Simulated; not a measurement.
**MoW3: a trial structure relaxed**

Where does MoW3 go from the start given, BiF3 (D0_3) type (Fm-3m, No. 225)?

Program: an electronic-structure code. Level of theory: DFT PBE, scalar-relativistic, plane waves, PAW. These are calculated values, not measurements.

## (1) The system as given

It takes space group Fm-3m (No. 225, cubic). Conventional cell: a = 6.595 Å, b = 6.595 Å, c = 6.595 Å, α = 90.00°, β = 90.00°, γ = 90.00°. Mo (site symmetry m-3m) has 8 W at 2.86 Å as nearest neighbours. W (site symmetry m-3m) has 8 W at 2.86 Å as nearest neighbours. Around W (site symmetry -43m) lie 4 Mo at 2.86 Å and 4 W at 2.86 Å.

Coordinates:

```cif
data_structure
_symmetry_space_group_name_H-M 'Fm-3m'
_symmetry_Int_Tables_number 225
_cell_length_a 6.5949
_cell_length_b 6.5949
_cell_length_c 6.5949
_cell_angle_alpha 90.000
_cell_angle_beta 90.000
_cell_angle_gamma 90.000
_cell_volume 286.84
loop_
_atom_site_label
_atom_site_type_symbol
_atom_site_symmetry_multiplicity
_atom_site_Wyckoff_symbol
_atom_site_fract_x
_atom_site_fract_y
_atom_site_fract_z
_atom_site_occupancy
Mo1 Mo 4 a 0.00000 0.00000 0.00000 1
W1 W 4 b 0.50000 0.00000 0.00000 1
W2 W 8 c 0.25000 0.75000 0.75000 1
```

This is candidate A: BiF3 (D0_3) type (Fm-3m, No. 225).

## (2) A first look at the start (candidate A)

File input.yaml:

```yaml
crystal:
  lattice:
    - [0.0, 3.2974692222, 3.2974692222]
    - [3.2974692222, 0.0, 3.2974692222]
    - [3.2974692222, 3.2974692222, 0.0]
  atoms:
    - { symbol: Mo, position: [0.0, 0.0, 0.0] }
    - { symbol: W, position: [0.5, 0.5, 0.5] }
    - { symbol: W, position: [0.25, 0.25, 0.25] }
    - { symbol: W, position: [0.75, 0.75, 0.75] }
basis:
  ecutwfc: 420
kpoints:
  mp_grid: { grid: [6, 6, 6] }
hamiltonian:
  xc: pbe
scf:
  occupations: { method: gaussian, width: 0.1 }
  lower_state_search: "off"
output:
  forces: true
  stress: true
  eigenvalues: true
```

Started as:

```console
$ dft run input.yaml --threads 1 --pin off --max-ram 2560MiB --backend cpu --events-out ev --progress --plain --runs-dir out
```

Output (excerpt; [...] marks lines left out):

```text
[...]
SCF converged after 6 iterations
Free energy (F): -36109.867434 eV
[...]
E sigma→0 (E₀):  -36109.864855 eV
Entropy (-TS):   -0.005158 eV (-1.290 meV/atom)
Fermi energy:    19.179514 eV
[...]
--- Forces (eV/Å), atoms counted from 1 ---
  atom   1  Mo    -0.00000000     0.00000000    -0.00000000
  atom   2  W      0.00000000    -0.00000000    -0.00000000
  atom   3  W     -0.00000000    -0.00000000    -0.00000000
  atom   4  W     -0.00000000     0.00000000     0.00000000
[...]
--- Stress (GPa, compression-positive) ---
      -25.616946       0.000000      -0.000000
       -0.000000     -25.616946      -0.000000
       -0.000000      -0.000000     -25.616946
  P = ⅓ Tr σ = -25.6169 GPa (-256.169 kbar)
--- Band table (eV; the first three rows and the last of 16) ---
[...]
```

Run time: 2.6 s. Hardware: 1 thread of Intel Xeon Platinum 8259CL at 2.50GHz (Skylake/Cascade Lake), shared host; peak memory 0.41 GiB.

Read-out: pressure -25.6 GPa, largest force 0.00 eV/Å, gap on this mesh none (metal). With stress or forces this large, a rough relaxation on a coarse mesh goes ahead of the careful one.

## (3) Coarse relaxation (candidate A)

input.yaml, as its differences from that of step 2:

```diff
@@ -13,3 +13,3 @@
 kpoints:
-  mp_grid: { grid: [6, 6, 6] }
+  mp_grid: { grid: [4, 4, 4] }
 hamiltonian:
@@ -23 +23,6 @@
   eigenvalues: true
+relax:
+  adjacent_minimum: "off"
+  f_tol: 0.04
+  max_steps: 70
+  cell: { stress_tol: 0.4 }
```

Started as:

```console
$ dft run input.yaml --threads 1 --pin off --max-ram 2560MiB --backend cpu --events-out ev --progress --plain --runs-dir out
```

Output:

```text
Warning: RAYON_NUM_THREADS=1 ignored (pool sized by the plan → 1); use --threads N
Engine: dft, x86_64-unknown-linux-gnu
Pseudopotentials: kind: paw
Pseudopotential: Mo, paw, valence charge 14, recommended cutoff 420 eV (normal), Mo.paw
Pseudopotential: W, paw, valence charge 14, recommended cutoff 420 eV (normal), W.paw
Functional definition: PBE
  parameter kappa = 0.804
  parameter beta = 0.06672455060314922
  exchange = pbe_x(kappa = kappa, mu = beta*pi^2/3)
  correlation = pbe_c(beta = beta)
Crystal: 4 atoms, lattice volume = 71.709 Å³
Basis set: ecut = 420 eV, 1411 PW (Γ), exchange–correlation on 64×64×64 points (8 copies of the dense FFT grid, shifted against one another)
Bands: 34, of which v1, the nominal top of the filled ones, is band 28 counted from 1 (27 counted from 0)
Symmetry: 48 space group operations
Space group: Fm-3m (ITA 225), of the structure as read, at distance tolerance 4.2e-5 Å
k-points: 8 of 64
Non-local potential: Mo, projectors of the file, l = 0: 3, l = 1: 2, l = 2: 2, l = 3: 1
Non-local potential: W, projectors of the file, l = 0: 3, l = 1: 2, l = 2: 2, l = 3: 1
PAW form: soft (Blöchl's): semilocal exchange-correlation on the pseudo side does not see the compensation charge
PAW one-centre angular grid: Mo, 590 points (default); XC on 64 Gauss nodes
PAW one-centre angular grid: W, 590 points (default); XC on 64 Gauss nodes
Initial density: superposition of atomic densities (neutral atoms: chi_scale 0, normalization atom), corrected by the library's trained network
Initial wavefunctions: pseudopotential atomic-orbital guess
Functional: x = pbe(κ = 0.804, μ = 0.2195149727645171), c = pbe(β = 0.06672455060314922)
SCF iter   1: F=—  HF=-36109.941676 eV  |F-HF|=—  |Δ(HF+E_count)|=         —  Δρ=4.59e-3  dr2=1.07e-2  ethr=1.77e-3  ⟨swp⟩=4.5  Hψ=1017  notcnv=0
preconditioner: auto → none  [insulator: Δε(μ)=0.188 eV  Ē_g=4.365 eV  σ=0.100 eV  W_gap=0.81  n_scr=14 (ndim 8)  ℏωp=21.5 eV  f_vac=0.000  D(μ)=1.42/eV (n_scr^D=8)  ε∞_Penn≈25.2]
SCF iter   2: F=—  HF=-36109.940382 eV  |F-HF|=—  |Δ(HF+E_count)|=   1.29e-3  Δρ=1.99e-3  dr2=8.65e-4  ethr=1.91e-5  ⟨swp⟩=1.5  Hψ=348  notcnv=0
SCF iter   3: F=—  HF=-36109.940424 eV  |F-HF|=—  |Δ(HF+E_count)|=   4.24e-5  Δρ=4.87e-4  dr2=6.85e-5  ethr=1.54e-6  ⟨swp⟩=1.0  Hψ=260  notcnv=0
SCF iter   4: F=—  HF=-36109.940435 eV  |F-HF|=—  |Δ(HF+E_count)|=   1.09e-5  Δρ=3.97e-5  dr2=1.03e-6  ethr=1.22e-7  ⟨swp⟩=2.0  Hψ=347  notcnv=0
iter 5 did not close the SCF: its close was put off for the readings that it lacked (scf_convergence_deferred on its scf_iter line)
SCF iter   5: F=-36109.940435 eV  HF=-36109.940435 eV  |F-HF|=2.27e-8  |Δ(HF+E_count)|=   5.34e-8  Δρ=8.43e-6  dr2=4.29e-8  ethr=1.84e-9  ⟨swp⟩=2.0  Hψ=352  notcnv=0
SCF iter   6: F=-36109.940435 eV  HF=-36109.940435 eV  |F-HF|=1.09e-10  |Δ(HF+E_count)|=   1.56e-9  Δρ=1.65e-6  dr2=9.37e-10  ethr=7.66e-11  ⟨swp⟩=5.9  Hψ=994  notcnv=0
SCF 1 converged in 6 iterations: F = -36109.940435 eV  dr2 = 9.37e-10
relax step   1: F+E_penalty+E_count = -36109.94043542 eV  Δ(F+E_penalty+E_count) = +0.000e0 eV  max|allowed force component| = 7.228e-19 eV/Å  Δτ_max = 0.0000 Å  P = -25.922 GPa  Ω = 71.709 Å³  (6 SCF iters, dr2 threshold 1.00e-7 eV, accepted)
Crystal: 4 atoms, lattice volume = 61.724 Å³
Basis set: ecut = 420 eV, 1243 PW (Γ), exchange–correlation on 64×64×64 points (8 copies of the dense FFT grid, shifted against one another)
Initial density: handed on by an earlier stage of this run
Initial wavefunctions: those handed on with the density
iter 1 solved again at ethr=2.60e-4 eV; its pass at ethr=3.10e-3 eV (dr2=1.46e-1 eV) is discarded
SCF iter   1: F=—  HF=-36110.543402 eV  |F-HF|=—  |Δ(HF+E_count)|=         —  Δρ=1.11e-2  dr2=1.46e-1  ethr=2.60e-4  ⟨swp⟩=1.0  Hψ=1519  notcnv=0
preconditioner: auto → none  [insulator: Δε(μ)=0.207 eV  Ē_g=5.155 eV  σ=0.100 eV  W_gap=0.85  n_scr=14 (ndim 8)  ℏωp=23.2 eV  f_vac=0.000  D(μ)=1.34/eV (n_scr^D=8)  ε∞_Penn≈21.2]
SCF iter   2: F=—  HF=-36110.529660 eV  |F-HF|=—  |Δ(HF+E_count)|=   1.37e-2  Δρ=4.18e-3  dr2=1.10e-2  ethr=2.60e-4  ⟨swp⟩=2.0  Hψ=324  notcnv=0
SCF iter   3: F=—  HF=-36110.529642 eV  |F-HF|=—  |Δ(HF+E_count)|=   1.84e-5  Δρ=1.06e-3  dr2=4.53e-4  ethr=1.96e-5  ⟨swp⟩=2.0  Hψ=295  notcnv=0
SCF iter   4: F=—  HF=-36110.529736 eV  |F-HF|=—  |Δ(HF+E_count)|=   9.42e-5  Δρ=1.83e-4  dr2=8.62e-6  ethr=8.09e-7  ⟨swp⟩=2.0  Hψ=364  notcnv=0
SCF iter   5: F=—  HF=-36110.529727 eV  |F-HF|=—  |Δ(HF+E_count)|=   9.36e-6  Δρ=2.39e-5  dr2=2.17e-7  ethr=1.54e-8  ⟨swp⟩=2.1  Hψ=388  notcnv=0
SCF iter   6: F=-36110.529727 eV  HF=-36110.529727 eV  |F-HF|=1.35e-9  |Δ(HF+E_count)|=   2.24e-9  Δρ=1.71e-6  dr2=2.02e-9  ethr=3.87e-10  ⟨swp⟩=3.1  Hψ=957  notcnv=0
the search or the solves at the SCF's close seem to have found levels that the self-consistency loop had missed (the run counts 1). By its estimate they hold under 1e-12 electrons; where the run keeps them, the occupations were computed again with them
SCF 2 converged in 6 iterations: F = -36110.529727 eV  dr2 = 2.02e-9
relax step   2: F+E_penalty+E_count = -36110.52972658 eV  Δ(F+E_penalty+E_count) = -5.893e-1 eV  max|allowed force component| = 1.735e-18 eV/Å  Δτ_max = 0.0000 Å  P = +12.393 GPa  Ω = 61.724 Å³  energy of the carried Pulay correction = +3.436e-3 eV  (6 SCF iters, dr2 threshold 4.00e-7 eV, accepted)
Crystal: 4 atoms, lattice volume = 64.635 Å³
iter 1 solved again at ethr=3.06e-5 eV; its pass at ethr=3.10e-3 eV (dr2=1.71e-2 eV) is discarded
SCF iter   1: F=—  HF=-36110.617283 eV  |F-HF|=—  |Δ(HF+E_count)|=         —  Δρ=3.62e-3  dr2=1.73e-2  ethr=3.06e-5  ⟨swp⟩=1.0  Hψ=1273  notcnv=0
preconditioner: auto → none  [insulator: Δε(μ)=0.207 eV  Ē_g=4.896 eV  σ=0.100 eV  W_gap=0.85  n_scr=14 (ndim 8)  ℏωp=22.6 eV  f_vac=0.000  D(μ)=1.21/eV (n_scr^D=8)  ε∞_Penn≈22.4]
SCF iter   2: F=—  HF=-36110.615771 eV  |F-HF|=—  |Δ(HF+E_count)|=   1.51e-3  Δρ=1.36e-3  dr2=1.43e-3  ethr=3.06e-5  ⟨swp⟩=2.0  Hψ=298  notcnv=0
SCF iter   3: F=—  HF=-36110.615767 eV  |F-HF|=—  |Δ(HF+E_count)|=   3.85e-6  Δρ=3.37e-4  dr2=5.72e-5  ethr=2.56e-6  ⟨swp⟩=2.0  Hψ=298  notcnv=0
SCF iter   4: F=—  HF=-36110.615770 eV  |F-HF|=—  |Δ(HF+E_count)|=   3.00e-6  Δρ=6.32e-5  dr2=9.77e-7  ethr=1.02e-7  ⟨swp⟩=2.0  Hψ=364  notcnv=0
iter 5 did not close the SCF: its close was put off for the readings that it lacked (scf_convergence_deferred on its scf_iter line)
SCF iter   5: F=-36110.615771 eV  HF=-36110.615771 eV  |F-HF|=1.49e-8  |Δ(HF+E_count)|=   6.42e-7  Δρ=6.90e-6  dr2=2.22e-8  ethr=1.74e-9  ⟨swp⟩=2.0  Hψ=392  notcnv=0
SCF iter   6: F=-36110.615771 eV  HF=-36110.615771 eV  |F-HF|=1.46e-10  |Δ(HF+E_count)|=  4.44e-10  Δρ=7.78e-7  dr2=2.71e-10  ethr=3.96e-11  ⟨swp⟩=1.9  Hψ=804  notcnv=0
SCF 3 converged in 6 iterations: F = -36110.615771 eV  dr2 = 2.71e-10
relax step   3: F+E_penalty+E_count = -36110.61577075 eV  Δ(F+E_penalty+E_count) = -8.604e-2 eV  max|allowed force component| = 2.024e-18 eV/Å  Δτ_max = 0.0000 Å  P = -2.219 GPa  Ω = 64.635 Å³  energy of the carried Pulay correction = +2.382e-3 eV  (6 SCF iters, dr2 threshold 4.00e-7 eV, accepted)
Crystal: 4 atoms, lattice volume = 64.175 Å³
iter 1 solved again at ethr=8.39e-7 eV; its pass at ethr=3.10e-3 eV (dr2=4.70e-4 eV) is discarded
SCF iter   1: F=—  HF=-36110.619386 eV  |F-HF|=—  |Δ(HF+E_count)|=         —  Δρ=5.53e-4  dr2=3.95e-4  ethr=8.39e-7  ⟨swp⟩=2.0  Hψ=1234  notcnv=0
preconditioner: auto → none  [insulator: Δε(μ)=0.205 eV  Ē_g=4.936 eV  σ=0.100 eV  W_gap=0.85  n_scr=14 (ndim 8)  ℏωp=22.7 eV  f_vac=0.000  D(μ)=1.24/eV (n_scr^D=8)  ε∞_Penn≈22.2]
SCF iter   2: F=—  HF=-36110.619335 eV  |F-HF|=—  |Δ(HF+E_count)|=   5.08e-5  Δρ=2.08e-4  dr2=3.09e-5  ethr=7.06e-7  ⟨swp⟩=2.0  Hψ=316  notcnv=0
SCF iter   3: F=—  HF=-36110.619335 eV  |F-HF|=—  |Δ(HF+E_count)|=   5.44e-7  Δρ=5.51e-5  dr2=1.92e-6  ethr=5.52e-8  ⟨swp⟩=2.0  Hψ=300  notcnv=0
iter 4 did not close the SCF: its close was put off for the readings that it lacked (scf_convergence_deferred on its scf_iter line)
SCF iter   4: F=-36110.619335 eV  HF=-36110.619335 eV  |F-HF|=1.52e-9  |Δ(HF+E_count)|=   9.58e-8  Δρ=1.06e-5  dr2=3.20e-8  ethr=3.43e-9  ⟨swp⟩=2.0  Hψ=364  notcnv=0
iter 5 did not close the SCF: its close was put off for the readings that it lacked (scf_convergence_deferred on its scf_iter line)
SCF iter   5: F=-36110.619335 eV  HF=-36110.619335 eV  |F-HF|=9.46e-10  |Δ(HF+E_count)|=   1.16e-8  Δρ=1.48e-6  dr2=1.28e-9  ethr=5.71e-11  ⟨swp⟩=2.0  Hψ=392  notcnv=0
SCF iter   6: F=-36110.619335 eV  HF=-36110.619335 eV  |F-HF|=7.28e-12  |Δ(HF+E_count)|=  1.38e-10  Δρ=2.01e-7  dr2=2.16e-11  ethr=2.28e-12  ⟨swp⟩=1.0  Hψ=796  notcnv=0
SCF 4 converged in 6 iterations: F = -36110.619335 eV  dr2 = 2.16e-11
relax step   4: F+E_penalty+E_count = -36110.61933470 eV  Δ(F+E_penalty+E_count) = -3.564e-3 eV  max|allowed force component| = 3.180e-18 eV/Å  Δτ_max = 0.0000 Å  P = -0.139 GPa  Ω = 64.175 Å³  energy of the carried Pulay correction = +2.545e-3 eV  (6 SCF iters, dr2 threshold 4.00e-7 eV, accepted)
Initial wavefunctions: pseudopotential atomic-orbital guess (no wavefunctions were taken with the density)
iter 1 solved again at ethr=1.21e-8 eV; its pass at ethr=3.10e-3 eV (dr2=6.76e-6 eV) is discarded
SCF iter   1: F=—  HF=-36110.616738 eV  |F-HF|=—  |Δ(HF+E_count)|=         —  Δρ=2.82e-4  dr2=7.07e-6  ethr=1.21e-8  ⟨swp⟩=3.9  Hψ=1869  notcnv=0
preconditioner: auto → none  [insulator: Δε(μ)=0.206 eV  Ē_g=4.936 eV  σ=0.100 eV  W_gap=0.85  n_scr=14 (ndim 8)  ℏωp=22.7 eV  f_vac=0.000  D(μ)=1.23/eV (n_scr^D=8)  ε∞_Penn≈22.2]
SCF iter   2: F=—  HF=-36110.616737 eV  |F-HF|=—  |Δ(HF+E_count)|=   1.04e-6  Δρ=1.37e-4  dr2=1.53e-6  ethr=1.21e-8  ⟨swp⟩=1.6  Hψ=362  notcnv=0
SCF iter   3: F=—  HF=-36110.616740 eV  |F-HF|=—  |Δ(HF+E_count)|=   3.29e-6  Δρ=9.21e-6  dr2=1.95e-8  ethr=2.73e-9  ⟨swp⟩=2.8  Hψ=515  notcnv=0
iter 4 did not close the SCF: its close was put off for the readings that it lacked (scf_convergence_deferred on its scf_iter line)
SCF iter   4: F=-36110.616740 eV  HF=-36110.616740 eV  |F-HF|=9.46e-11  |Δ(HF+E_count)|=   5.33e-9  Δρ=2.44e-6  dr2=1.07e-9  ethr=3.47e-11  ⟨swp⟩=2.0  Hψ=472  notcnv=0
iter 5 did not close the SCF: its close was put off for the readings that it lacked (scf_convergence_deferred on its scf_iter line)
SCF iter   5: F=-36110.616740 eV  HF=-36110.616740 eV  |F-HF|=1.46e-11  |Δ(HF+E_count)|=  2.98e-10  Δρ=4.65e-7  dr2=4.70e-11  ethr=1.91e-12  ⟨swp⟩=3.0  Hψ=484  notcnv=0
SCF iter   6: F=-36110.616740 eV  HF=-36110.616740 eV  |F-HF|=7.28e-12  |Δ(HF+E_count)|=  7.28e-12  Δρ=5.54e-8  dr2=5.13e-13  ethr=1.00e-12  ⟨swp⟩=2.0  Hψ=688  notcnv=0
SCF 5 converged in 6 iterations: F = -36110.616740 eV  dr2 = 5.13e-13
relax step   5: F+E_penalty+E_count = -36110.61674028 eV  Δ(F+E_penalty+E_count) = +2.594e-3 eV  max|allowed force component| = 3.614e-18 eV/Å  Δτ_max = 0.0000 Å  P = -0.139 GPa  Ω = 64.175 Å³  stress off target by 1.39e-1 GPa  SCF on the basis re-selected at this cell (its energy is not comparable with the rows above)  (6 SCF iters)
basis re-selected at this cell: Δ(F+E_penalty+E_count) = +2.594e-3 eV, ΔP = -0.000 GPa vs the last step (what re-selecting the basis moved, of the pressure what is left beyond the Pulay correction that the steps carried, after the strain that the cell walked since its last selection, with what the two solves' SCF thresholds leave and, on support functions, any second-order correction that the steps lacked; it is no measure of the basis error at this ecutwfc). This SCF's stress stands 1.39e-1 GPa from its target on what of the cell is left free (relax.cell.stress_tol is 4.00e-1 GPa) and its largest allowed force component is 3.61e-18 eV/Å (relax.f_tol is 4.00e-2 eV/Å): within both
SCF converged after 6 iterations
Free energy (F): -36110.616740 eV
Harris-Foulkes:  -36110.616740 eV  (|F-HF|=7.28e-12)
Internal energy: -36110.610570 eV  (E = F + TS)
E sigma→0 (E₀):  -36110.613655 eV
Entropy (-TS):   -0.006170 eV (-1.543 meV/atom)
Fermi energy:    21.940797 eV
--- Per-component energies (eV) ---
  E_band       = -319.188825
  E_kinetic    = 1789.193024
  E_local      = -2624.467995  (includes V_loc(G=0)·N_el)
  E_nonlocal   = 143.622584
  E_hartree    = 917.899285
  E_xc         = -983.983009
  E_vxc        = -944.969717  (∫ρ·V_xc dr)
  E_paw        = -28888.365846  (= ΣΔE_a)
  E_vpaw       = -518.365157  (= ΣTr[D̂ρ^β])
  E_aug_tail   = -0.000145  (compensation charges beyond the density's cutoff)
  E_ewald      = -6464.508467
  E_smearing   = -0.006170  (= −TS)
  E_closure    = -0.000000  (closes the sum)
  Σ components = -36110.616740   (vs F -36110.616740, Δ=0.00e0)
--- Forces (eV/Å), atoms counted from 1 ---
  atom   1  Mo    -0.00000000     0.00000000    -0.00000000
  atom   2  W      0.00000000     0.00000000     0.00000000
  atom   3  W     -0.00000000    -0.00000000    -0.00000000
  atom   4  W     -0.00000000     0.00000000     0.00000000
  max |Σ_I F_I| component: 2.89e-18 eV/Å
--- Stress (GPa, compression-positive) ---
       -0.139200       0.000000       0.000000
       -0.000000      -0.139200       0.000000
        0.000000       0.000000      -0.139200
  P = ⅓ Tr σ = -0.1392 GPa (-1.392 kbar)
--- Band table (eV; the first three rows and the last of 8) ---
  k-point 0: bands = ["-52.2137", "-52.1578", "-51.9779", "-39.1929", "-16.6296", "-16.6296", "-16.6296", "-16.5264", "-16.5264", "-16.5264", "-16.0328", "-16.0328", "-16.0328", "-13.2713", "-13.2713", "-13.2713", "12.8508", "16.2480", "16.2480", "18.9880", "18.9880", "18.9880", "19.0652", "19.0652", "19.0652", "20.6252", "20.6252", "20.6252", "23.8023", "23.8023", "24.7977", "24.7977", "25.1024", "25.1024"]
  k-point 1: bands = ["-52.1999", "-52.1616", "-51.9881", "-39.1937", "-16.7097", "-16.6954", "-16.6954", "-16.4904", "-16.4904", "-16.4035", "-16.0694", "-16.0053", "-16.0053", "-13.2816", "-13.2665", "-13.2665", "13.8722", "16.9506", "16.9506", "17.7433", "18.5962", "18.5962", "18.7614", "19.4273", "19.4273", "20.1191", "20.1191", "21.8464", "22.6020", "23.5839", "23.5839", "24.5384", "24.5384", "24.7284"]
  k-point 2: bands = ["-52.1796", "-52.1706", "-51.9995", "-39.1946", "-16.7388", "-16.7388", "-16.6566", "-16.4766", "-16.4766", "-16.4626", "-16.0637", "-15.9778", "-15.9778", "-13.2842", "-13.2617", "-13.2617", "15.9933", "16.5598", "18.5102", "18.5102", "18.5687", "18.5687", "18.6320", "18.8354", "19.0059", "19.0059", "19.0536", "19.0536", "23.7530", "23.7530", "24.2047", "24.2047", "24.2869", "24.2869"]
  k-point 7: bands = ["-52.1705", "-52.1705", "-52.0087", "-39.1951", "-16.8690", "-16.7067", "-16.7067", "-16.6067", "-16.3191", "-16.3183", "-16.0438", "-16.0438", "-15.9561", "-13.2749", "-13.2749", "-13.2437", "16.4233", "16.4367", "16.4367", "17.0673", "19.3448", "19.3815", "19.3815", "19.4036", "19.9155", "19.9155", "19.9782", "19.9995", "22.7371", "22.8004", "22.8004", "22.9057", "25.2407", "25.5130"]
--- Relaxed structure (4 steps of the walk, 4 accepted, 1 SCFs on fresh bases) ---
  F+E_penalty+E_count = -36110.61674028 eV   max|allowed force component| = 3.614e-18 eV/Å   (the final SCF, on the basis selected at the relaxed cell)
  cell:  # Å, volume = 64.1751 Å³
    - [2.165533113980625e-34, 3.1776954623304774, 3.1776954623304774]
    - [3.1776954623304774, 2.1034332673297103e-33, 3.1776954623304774]
    - [3.1776954623304774, 3.1776954623304774, -4.1797973707346635e-34]
  atoms:
    - { symbol: Mo, position: [-1.5212865854027251e-33, 1.9936323703493944e-33, 4.700319080303682e-34] }
    - { symbol: W, position: [0.49999999999999994, 0.49999999999999994, 0.49999999999999994] }
    - { symbol: W, position: [0.24999999999999997, 0.24999999999999997, 0.24999999999999997] }
    - { symbol: W, position: [0.7499999999999999, 0.7499999999999999, 0.7499999999999999] }
```

It took 9.9 s on 1 thread of Intel Xeon Platinum 8259CL at 2.50GHz (Skylake/Cascade Lake), shared host; peak memory 0.41 GiB.

Step by step:

```
step  E - E(step 1) (eV/cell)  largest force component (eV/Å)  pressure (GPa)  volume (Å³)
   1                   0.0000                          0.0000          -25.92        71.71
   2                  -0.5893                          0.0000           12.39        61.72
   3                  -0.6753                          0.0000           -2.22        64.63
   4                  -0.6789                          0.0000           -0.14        64.18
   5                  -0.6763                          0.0000           -0.14        64.18
```

Step 1 is the start. Step 5 repeats the geometry before it on a plane-wave basis chosen anew for that cell, so its energy need not be comparable with the rows above.

Lengths and angles in the start's conventional setting:

|  | before | after | change |
| --- | --- | --- | --- |
| a (Å) | 6.595 | 6.355 | -3.6 % |
| b (Å) | 6.595 | 6.355 | -3.6 % |
| c (Å) | 6.595 | 6.355 | -3.6 % |
| volume (Å³/atom) | 17.93 | 16.04 | -10.5 % |
| shortest distance (Å) | 2.856 | 2.752 | -3.6 % |
| space group (0.01 Å) | Fm-3m | Fm-3m | same |

The run keeps the 48 symmetry operations of the start, so it could not have lowered the symmetry.

(Part 1 of 3 ends here.)
